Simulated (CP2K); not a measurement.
# CH7B3 (SMILES BBCB) at AM1

What is the vertical electron affinity of CH7B3 at AM1? 

The calculation is run with CP2K 2026.2.

4 further runs of the same task are left out: 1 that didn't finish, 3 set aside as unsound or not needed.

**1. The structure to begin with**

CH7B3: 11 atoms, total charge 0, spin state singlet. SMILES: `BBCB`. The shape is that of a GFN2-xTB optimisation. This is one conformer, not always the lowest.

Bond lengths: B1–B2 1.622 Å, B2–C3 1.594 Å, C3–B4 1.561 Å, B1–H5 1.174 Å, B1–H6 1.174 Å, B2–H7 1.178 Å, C3–H8 1.091 Å, C3–H9 1.089 Å, B4–H10 1.171 Å, B4–H11 1.171 Å. Some angles: B1–B2–C3 122.2°, B2–C3–B4 105.8°, B1–B2–H7 122.8°, C3–B2–H7 115.0°, B2–B1–H5 122.3°, B2–B1–H6 123.2°, B2–C3–H8 106.4°, B2–C3–H9 111.9°, B4–C3–H8 110.2°, B4–C3–H9 113.1°.

**2. Energy and gradient at AM1**

mol.inp

```
&FORCE_EVAL
  METHOD Quickstep
  &DFT
    # Quickstep
    &QS
      METHOD AM1
      EPS_DEFAULT 1.0E-10
      &SE
        &COULOMB
          CUTOFF [angstrom] 50
          RC_RANGE [angstrom] 0
        &END COULOMB
        &EXCHANGE
          CUTOFF [angstrom] 50
          RC_RANGE [angstrom] 0
        &END EXCHANGE
      &END SE
    &END QS
    # cluster boundary conditions
    &POISSON
      PERIODIC NONE
      POISSON_SOLVER ANALYTIC
    &END POISSON
    # SCF settings
    &SCF
      SCF_GUESS ATOMIC
      EPS_SCF 1.0E-07
      MAX_SCF 150
      ADDED_MOS 2
      &DIAGONALIZATION
        ALGORITHM STANDARD
      &END DIAGONALIZATION
      &MIXING
        METHOD DIRECT_P_MIXING
        ALPHA 0.4
      &END MIXING
    &END SCF
    &PRINT
      &MOMENTS
        PERIODIC F
        REFERENCE COM
        MAX_MOMENT 1
      &END MOMENTS
      &MO ON
        ENERGIES T
        OCCUPATION_NUMBERS T
        NDIGITS 6
        &EACH
          QS_SCF 0
        &END EACH
        ADD_LAST NUMERIC
      &END MO
      &HIRSHFELD OFF
      &END HIRSHFELD
    &END PRINT
  &END DFT
  # structure
  &SUBSYS
    &CELL
      ABC 15.8 15.7 15
      PERIODIC NONE
    &END CELL
    &COORD
      UNIT bohr
      B     -2.3771054     2.9370123     0.4093147
      B      0.3202897     1.4887073     0.5701682
      C      0.5197503    -1.4979292     0.9115661
      B      1.5810205    -2.5305889    -1.6390351
      H     -3.4427408     3.2514817    -1.5109872
      H     -3.4229743     3.7591188     2.1850525
      H      2.2717532     2.5537003     0.4423471
      H      1.8755154    -1.8218661     2.4293752
      H     -1.2871303    -2.3329803     1.4318455
      H      3.7549803    -2.4877111    -2.0455340
      H      0.2066793    -3.3189449    -3.1841318
    &END COORD
    &TOPOLOGY
      &CENTER_COORDINATES
      &END CENTER_COORDINATES
    &END TOPOLOGY
  &END SUBSYS
  # extra output
  &PRINT
    &FORCES ON
    &END FORCES
  &END PRINT
&END FORCE_EVAL

&GLOBAL
  PROJECT_NAME mol
  RUN_TYPE ENERGY_FORCE
  PRINT_LEVEL MEDIUM
&END GLOBAL
```

The run is started by

```
$ OMP_NUM_THREADS=1 cp2k.psmp -i mol.inp -o mol.out
```

Standard output:

```text
CP2K| version string:                                       CP2K version 2026.2
[...]
 GLOBAL| Method name                                                        CP2K
[...]
 GLOBAL| Run type                                                   ENERGY_FORCE
[...]
                             - Atoms:                                         11
[...]
                             - Spherical basis functions:                     23
[...]
 Number of electrons:                                                         20
[...]
     1 P_Mix/Diag. 0.40E+00    0.0     0.74524762        -9.5035692277 -9.50E+00
[...]
    18 DIIS/Diag.  0.43E-07    0.0     0.00000005       -15.8247635265  0.00E+00
  *** SCF run converged in    18 steps ***
  Core-core repulsion energy [eV]:                           1001.69938594029941
  Core Hamiltonian energy [eV]:                              -605.37914495625387
  Two-electron integral energy [eV]:                        -1653.86791148585257
  Electronic energy [eV]:                                   -1432.31310069918004
  Total energy [eV]:                                         -430.61371475888069
  Atomic reference energy [eV]:                               432.62208928401736
  Heat of formation [kcal/mol]:                                46.31422047074840
[...]
 SE_DIPOLE| Moment [Debye]          0.02265603      -0.00745519      -0.40892009
 SE_DIPOLE| Derivative [a.u.]       0.00000000       0.00000000       0.00000000
 ENERGY| Total FORCE_EVAL ( QS ) energy [hartree]            -15.824763526502135
 FORCES| Atomic forces [hartree/bohr]
 FORCES|   Atom     x               y               z               |f|
 FORCES|      1  3.35092029E-02 -1.91290973E-02  2.56077244E-03   3.86697116E-02
 FORCES|      2 -3.16013064E-02 -3.54493081E-02  2.76864756E-03   4.75705940E-02
 FORCES|      3  5.43819387E-03  3.93917596E-02 -3.24858462E-02   5.13479783E-02
 FORCES|      4 -1.52134034E-02  1.43859691E-02  3.29889590E-02   3.90726908E-02
 FORCES|      5 -1.31330872E-03 -4.86253991E-04 -1.35378954E-02   1.36101372E-02
 FORCES|      6 -1.02322370E-03  2.63274855E-03  1.30226804E-02   1.33254852E-02
 FORCES|      7  6.20956212E-03  7.96596741E-03 -1.16553806E-03   1.01672896E-02
 FORCES|      8  1.09841040E-02 -1.00661575E-03  7.29271889E-03   1.32229938E-02
 FORCES|      9 -1.12893432E-02 -4.00244015E-03 -2.10682251E-03   1.21617227E-02
 FORCES|     10  1.48092057E-02  9.47532962E-04 -6.02239552E-04   1.48517031E-02
 FORCES|     11 -1.05096833E-02 -5.25026227E-03 -8.73543661E-03   1.46398958E-02
 FORCES| Sum    -3.43475248E-16  3.88578059E-16  7.63278329E-17
 FORCES| Total atomic force                                       5.24208062E-16
[...]
```

It took 0.92 s on 1 thread of Intel Xeon 6975P-C (Granite Rapids), shared host; peak memory 0.18 GiB.

**3. The doublet anion at the same level**

run.inp

```
&global
    project run
    run_type ENERGY_FORCE
    print_level MEDIUM
&end global

&force_eval
    method Quickstep
    &dft
        charge -1
        multiplicity 2
        uks T
        # Quickstep
        &qs
            method AM1
            eps_default 1.0E-10
            &se
                &coulomb
                    cutoff [angstrom] 50
                    rc_range [angstrom] 0
                &end coulomb
                &exchange
                    cutoff [angstrom] 50
                    rc_range [angstrom] 0
                &end exchange
            &end se
        &end qs
        # isolated system
        &poisson
            periodic NONE
            poisson_solver ANALYTIC
        &end poisson
        # SCF settings
        &scf
            scf_guess ATOMIC
            eps_scf 1.0E-07
            max_scf 40
            &ot
                minimizer CG
                preconditioner FULL_ALL
            &end ot
            &outer_scf
                eps_scf 1.0E-07
                max_scf 8
            &end outer_scf
        &end scf
        &print
            &moments
                periodic F
                reference COM
                max_moment 1
            &end moments
            &mo_cubes
                nlumo 1
                nhomo -1
                write_cube F
            &end mo_cubes
            &hirshfeld OFF
            &end hirshfeld
        &end print
    &end dft
    &subsys
        &cell
            abc 15.8 15.7 15
            periodic NONE
        &end cell
        &coord
            UNIT bohr
            B     -2.3771054     2.9370123     0.4093147
            B      0.3202897     1.4887073     0.5701682
            C      0.5197503    -1.4979292     0.9115661
            B      1.5810205    -2.5305889    -1.6390351
            H     -3.4427408     3.2514817    -1.5109872
            H     -3.4229743     3.7591188     2.1850525
            H      2.2717532     2.5537003     0.4423471
            H      1.8755154    -1.8218661     2.4293752
            H     -1.2871303    -2.3329803     1.4318455
            H      3.7549803    -2.4877111    -2.0455340
            H      0.2066793    -3.3189449    -3.1841318
        &end coord
        &topology
            &center_coordinates
            &end center_coordinates
        &end topology
    &end subsys
    &print
        &forces ON
        &end forces
    &end print
&end force_eval
```

The run is started by

```
$ OMP_NUM_THREADS=1 cp2k.psmp run.inp > run.out
```

Standard output, shortened:

```text
CP2K| version string:                                       CP2K version 2026.2
[...]
 GLOBAL| Method name                                                        CP2K
[...]
 GLOBAL| Run type                                                   ENERGY_FORCE
[...]
                             - Atoms:                                         11
[...]
                             - Spherical basis functions:                     23
[...]
 Number of electrons:                                                         11
[...]
     1 OT CG       0.15E+00    0.0     0.19290774       -11.1924926286 -1.12E+01
[...]
    33 OT CG       0.87E+00    0.0     0.00000007       -15.7978332218 -2.96E-12
  *** SCF run converged in    33 steps ***
  Core-core repulsion energy [eV]:                           1001.69938594029941
  Core Hamiltonian energy [eV]:                              -618.77977242455961
  Two-electron integral energy [eV]:                        -1625.60103483138846
  Electronic energy [eV]:                                   -1431.58028984025373
  Total energy [eV]:                                         -429.88090389995443
  Atomic reference energy [eV]:                               432.62208928401736
  Heat of formation [kcal/mol]:                                63.21324167365920
[...]
 SE_DIPOLE| Moment [Debye]          0.67628756       0.64395961      -0.46043312
 SE_DIPOLE| Derivative [a.u.]       0.00000000       0.00000000       0.00000000
 *** WARNING in qs_scf_post_se.F:140 :: Printing of MO cube files not ***
 *** implemented for Semi-Empirical method.                           ***
 ENERGY| Total FORCE_EVAL ( QS ) energy [hartree]            -15.797833221790185
[...]
```

It took 1.9 s on 1 thread of Intel Xeon 6975P-C (Granite Rapids), shared host; peak memory 0.18 GiB.

**4. Results**

At AM1:

| quantity | value |
| --- | --- |
| singlet CH7B3: total energy | -15.82476 Eh |
| singlet CH7B3: dipole moment | 0.41 D |
| singlet CH7B3: HOMO energy | -10.40 eV |
| singlet CH7B3: LUMO energy | 0.99 eV |
| singlet CH7B3: HOMO–LUMO gap | 11.39 eV |
| singlet CH7B3: heat of formation at this unrelaxed shape | 46.3 kcal/mol |
| singlet CH7B3: largest force on an atom | 2.640 eV/Å |
| doublet anion: total energy | -15.79783 Eh |
| doublet anion: heat of formation at this unrelaxed shape | 63.2 kcal/mol |
| doublet anion: largest force on an atom | 3.415 eV/Å |
| vertical electron affinity (to the doublet anion) | -0.733 eV |

In words: The anion lies 0.73 eV (16.9 kcal/mol) above the neutral: the electron isn't bound at this level. The largest force (singlet CH7B3) is 2.64 eV/Å: the shape isn't a stationary point for this species at this level.
